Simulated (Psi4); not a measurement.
# BHOF2 (difluorohydroxyborane) at HF/def2-SVPD

Aim: the vertical ionisation energy of BHOF2 (difluorohydroxyborane) at HF/def2-SVPD, from 2 runs. 

Program for the calculation: Psi4 1.11.

## (1) The structure to begin with

BHOF2 has 5 atoms, charge 0, and is taken as a singlet. As SMILES, `OB(F)F`. The coordinates come from a PBE0-D4/def2-TZVP relaxation.

Bond lengths: O1–B2 1.345 Å, B2–F3 1.317 Å, B2–F4 1.327 Å, O1–H5 0.960 Å. Angles: O1–B2–F3 119.5°, O1–B2–F4 122.2°, F3–B2–F4 118.3°, B2–O1–H5 113.5°.

## (2) Energy and forces at HF/def2-SVPD

job.inp reads:

```
memory 1600 MB

molecule molecule1 {
  0 1
  O      0.038630     1.000750     0.174310
  B      0.105760    -0.342460     0.137210
  F      0.731030    -0.986880     1.100700
  F     -0.439530    -1.051930    -0.843330
  H     -0.435890     1.380520    -0.568880
  units angstrom
  symmetry c1
}

set globals {
  reference     rhf
  puream        true
  e_convergence 1e-09
  d_convergence 1e-08
  scf_type      pk
}

gradient('hf/def2-SVPD')
print_variables()
```

Run with:

```console
$ psi4 job.inp job.out -n 1
```

job.out:

```text
Psi4 1.11 release

gradient() will perform analytic gradient computation.

   => Loading Basis Set <=

    Name: DEF2-SVPD
    Role: ORBITAL
    Keyword: BASIS

         ---------------------------------------------------------
                                   SCF
                              RHF Reference
                        1 Threads,   1525 MiB Core
         ---------------------------------------------------------

  ==> Geometry <==

    Molecular point group: c1
    Full point group: C1

    Geometry (in Angstrom), charge = 0, multiplicity = 1:

       Center              X                  Y                   Z               Mass
    ------------   -----------------  -----------------  -----------------  -----------------
         O           -0.065613010079     1.381095167930     0.043797989885    15.994914619570
         B            0.001516989921     0.037885167930     0.006697989885    11.009305360000
         F            0.626786989921    -0.606534832070     0.970187989885    18.998403162730
         F           -0.543773010079    -0.671584832070    -0.973842010115    18.998403162730
         H           -0.540133010079     1.760865167930    -0.699392010115     1.007825032230

  Running in c1 symmetry.

  Rotational constants: A =      0.34436  B =      0.33633  C =      0.17015 [cm^-1]
  Rotational constants: A =  10323.59215  B =  10082.88988  C =   5100.91071 [MHz]
  Nuclear repulsion =  112.725598717264262

  Charge       = 0
  Multiplicity = 1
  Electrons    = 32
  Nalpha       = 16
  Nbeta        = 16

  ==> Algorithm <==

  SCF Algorithm Type is PK.
  DIIS enabled.
  MOM disabled.
  Fractional occupation disabled.
  Guess Type is SAD.
  Energy threshold   = 1.00e-09
  Density threshold  = 1.00e-08
  Integral threshold = 1.00e-12

  ==> Primary Basis <==

  Basis Set: DEF2-SVPD
    Blend: DEF2-SVPD
    Number of shells: 39
    Number of basis functions: 97
    Number of Cartesian functions: 105
    Spherical Harmonics?: true
    Max angular momentum: 2

  ==> Integral Setup <==

  Using in-core PK algorithm.
   Calculation information:
      Number of atoms:                   5
      Number of AO shells:              39
      Number of primitives:             65
      Number of atomic orbitals:       105
      Number of basis functions:        97

      Integral cutoff                 1.00e-12
      Number of threads:                 1

  Performing in-core PK
  Using 22595762 doubles for integral storage.
  We computed 300982 shell quartets total.
  Whereas there are 304590 unique shell quartets.

  ==> DiskJK: Disk-Based J/K Matrices <==

    J tasked:                  Yes
    K tasked:                  Yes
    wK tasked:                  No
    Memory [MiB]:             1144
    Schwarz Cutoff:          1E-12

  Minimum eigenvalue in the overlap matrix is 5.1046866788E-04.
  Reciprocal condition number of the overlap matrix is 6.8116785952E-05.
    Using symmetric orthogonalization.

  ==> Pre-Iterations <==

  SCF Guess: Superposition of Atomic Densities via on-the-fly atomic UHF (no occupation information).

   -------------------------
    Irrep   Nso     Nmo
   -------------------------
     A         97      97
   -------------------------
    Total      97      97
   -------------------------

  ==> Iterations <==

                        Total Energy        Delta E     RMS |[F,P]|

   @RHF iter SAD:  -298.00341603368253   -2.98003e+02   0.00000e+00
   @RHF iter   1:  -298.86925355979486   -8.65838e-01   5.60764e-03 ADIIS/DIIS
   @RHF iter   2:  -298.94296392147379   -7.37104e-02   3.27756e-03 ADIIS/DIIS
   @RHF iter   3:  -298.97560161901288   -3.26377e-02   2.78177e-04 ADIIS/DIIS
   @RHF iter   4:  -298.97607830096365   -4.76682e-04   7.42995e-05 DIIS
   @RHF iter   5:  -298.97610541707149   -2.71161e-05   2.67293e-05 DIIS
   @RHF iter   6:  -298.97610930061080   -3.88354e-06   6.29194e-06 DIIS
   @RHF iter   7:  -298.97610962894112   -3.28330e-07   1.09550e-06 DIIS
   @RHF iter   8:  -298.97610964235554   -1.34144e-08   2.13216e-07 DIIS
   @RHF iter   9:  -298.97610964284235   -4.86807e-10   5.00174e-08 DIIS
   @RHF iter  10:  -298.97610964286440   -2.20552e-11   2.09417e-08 DIIS
   @RHF iter  11:  -298.97610964286650   -2.10321e-12   5.69311e-09 DIIS
  Energy and wave function converged.

  ==> Post-Iterations <==

    Orbital Energies [Eh]
    ---------------------

    Doubly Occupied:

       1A    -26.323953     2A    -26.316651     3A    -20.609056
       4A     -7.760641     5A     -1.632888     6A     -1.600293
       7A     -1.393426     8A     -0.836459     9A     -0.805834
      10A     -0.774097    11A     -0.732828    12A     -0.695284
      13A     -0.673386    14A     -0.662059    15A     -0.605749
      16A     -0.569636

    Virtual:

      17A      0.060157    18A      0.117932    19A      0.146441
      20A      0.149214    21A      0.180232    22A      0.183622
      23A      0.203981    24A      0.213696    25A      0.249177
      26A      0.260046    27A      0.265353    28A      0.276523
      29A      0.307769    30A      0.312524    31A      0.324124
      32A      0.343975    33A      0.385221    34A      0.404828
      35A      0.420822    36A      0.431002    37A      0.439520
      38A      0.484779    39A      0.517146    40A      0.517861
      41A      0.536903    42A      0.599219    43A      0.612908
      44A      0.651136    45A      0.677576    46A      0.689353
      47A      0.710048    48A      0.737613    49A      0.748088
      50A      0.813544    51A      0.827141    52A      0.836525
      53A      0.894361    54A      0.896238    55A      0.949455
      56A      0.955878    57A      0.981864    58A      1.038769
      59A      1.059050    60A      1.183913    61A      1.200676
      62A      1.299564    63A      1.453174    64A      1.570519
      65A      1.643010    66A      1.688750    67A      1.733019
      68A      1.799230    69A      1.836363    70A      1.882539
      71A      1.904358    72A      1.958530    73A      1.970133
      74A      2.059897    75A      2.079803    76A      2.114903
      77A      2.168992    78A      2.254812    79A      2.308772
      80A      2.465725    81A      2.501497    82A      2.648949
      83A      3.274253    84A      3.378590    85A      3.416513
      86A      3.680114    87A      3.702756    88A      3.711475
      89A      3.731741    90A      3.775437    91A      3.790275
      92A      3.861439    93A      3.906002    94A      4.101143
      95A      4.246911    96A      4.337417    97A      4.425448

    Final Occupation by Irrep:
              A
    DOCC [    16 ]
    NA   [    16 ]
    NB   [    16 ]

  @RHF Final Energy:  -298.97610964286650

   => Energetics <=

    Nuclear Repulsion Energy =            112.7255987172642619
    One-Electron Energy =                -639.4189361560850102
    Two-Electron Energy =                 227.7172277959542441
    Total Energy =                       -298.9761096428665041

Computation Completed

Properties will be evaluated at   0.000000,   0.000000,   0.000000 [a0]

Properties computed using the SCF density matrix

 Multipole Moments:

 ------------------------------------------------------------------------------------
     Multipole            Electronic (a.u.)      Nuclear  (a.u.)        Total (a.u.)
 ------------------------------------------------------------------------------------

 L = 1.  Multiply by 2.5417464519 to convert [e a0] to [Debye]
 Dipole X            :          0.2300421           -0.5864318           -0.3563896
 Dipole Y            :         -2.3070811            2.8269837            0.5199027
 Dipole Z            :          0.1261219           -0.6583888           -0.5322669
 Magnitude           :                                                    0.8249972

 ------------------------------------------------------------------------------------

	total time  =          1 seconds =       0.02 minutes

         ------------------------------------------------------------
                                   SCF GRAD
         ------------------------------------------------------------

  ==> Geometry <==

    Molecular point group: c1
    Full point group: C1

    Geometry (in Angstrom), charge = 0, multiplicity = 1:

       Center              X                  Y                   Z               Mass
    ------------   -----------------  -----------------  -----------------  -----------------
         O           -0.065613010079     1.381095167930     0.043797989885    15.994914619570
         B            0.001516989921     0.037885167930     0.006697989885    11.009305360000
         F            0.626786989921    -0.606534832070     0.970187989885    18.998403162730
         F           -0.543773010079    -0.671584832070    -0.973842010115    18.998403162730
         H           -0.540133010079     1.760865167930    -0.699392010115     1.007825032230

  Nuclear repulsion =  112.725598717264262

  ==> Basis Set <==

  Basis Set: DEF2-SVPD
    Blend: DEF2-SVPD
    Number of shells: 39
    Number of basis functions: 97
    Number of Cartesian functions: 105
    Spherical Harmonics?: true
    Max angular momentum: 2

  ==> DirectJKGrad: Integral-Direct SCF Gradients <==

    Gradient:                    1
    J tasked:                  Yes
    K tasked:                  Yes
    wK tasked:                  No
    Integrals threads:           1
    Schwarz Cutoff:          1E-12

  -Total Gradient:
     Atom            X                  Y                   Z
    ------   -----------------  -----------------  -----------------
       1        0.010131666725     0.007570417977     0.017594776763
       2       -0.001502794505    -0.003688147032    -0.002889190341
       3        0.004770340632    -0.003206586057     0.007538757614
       4       -0.004285989024    -0.005751686134    -0.007728089296
       5       -0.009113223829     0.005076001246    -0.014516254740

	total time  =          2 seconds =       0.03 minutes

  Variable Map:
  ----------------------------------------------------------------------------
  "CURRENT ENERGY"           =>    -298.976109642867
  "CURRENT REFERENCE ENERGY" =>    -298.976109642867
  "DD SOLVATION ENERGY"      =>       0.000000000000
  "HF KINETIC ENERGY"        =>     298.237257600416
  "HF POTENTIAL ENERGY"      =>    -597.213367243282
  "HF TOTAL ENERGY"          =>    -298.976109642867
  "HF VIRIAL RATIO"          =>       2.002477396850
  "NUCLEAR REPULSION ENERGY" =>     112.725598717264
  "ONE-ELECTRON ENERGY"      =>    -639.418936156085
  "PCM POLARIZATION ENERGY"  =>       0.000000000000
  "PE ENERGY"                =>       0.000000000000
  "SCF ITERATION ENERGY"     =>    -298.976109642867
  "SCF ITERATIONS"           =>      11.000000000000
  "SCF TOTAL ENERGY"         =>    -298.976109642867
  "TWO-ELECTRON ENERGY"      =>     227.717227795954

  Array Variable Map:
  ----------------------------------------------------------------------------
  "CURRENT DIPOLE"           =>      -0.356389610188 ... -0.532266890026 1 by 3
  "CURRENT GRADIENT"         =>       0.010131666725 ... -0.014516254740 5 by 3
  "HF TOTAL GRADIENT"        =>       0.010131666725 ... -0.014516254740 5 by 3
  "SCF DIPOLE"               =>      -0.356389610188 ... -0.532266890026 1 by 3
  "SCF TOTAL ENERGIES"       =>    -298.003416033683 ... -298.976109642867 1 by 12
  "SCF TOTAL GRADIENT"       =>       0.010131666725 ... -0.014516254740 5 by 3

    Psi4 run time: 0:00:03.14
```

It took 4.2 s on 1 thread of Intel Xeon 6975P-C (Granite Rapids), shared host; peak memory 0.35 GiB.

[end of part 1 of 2]
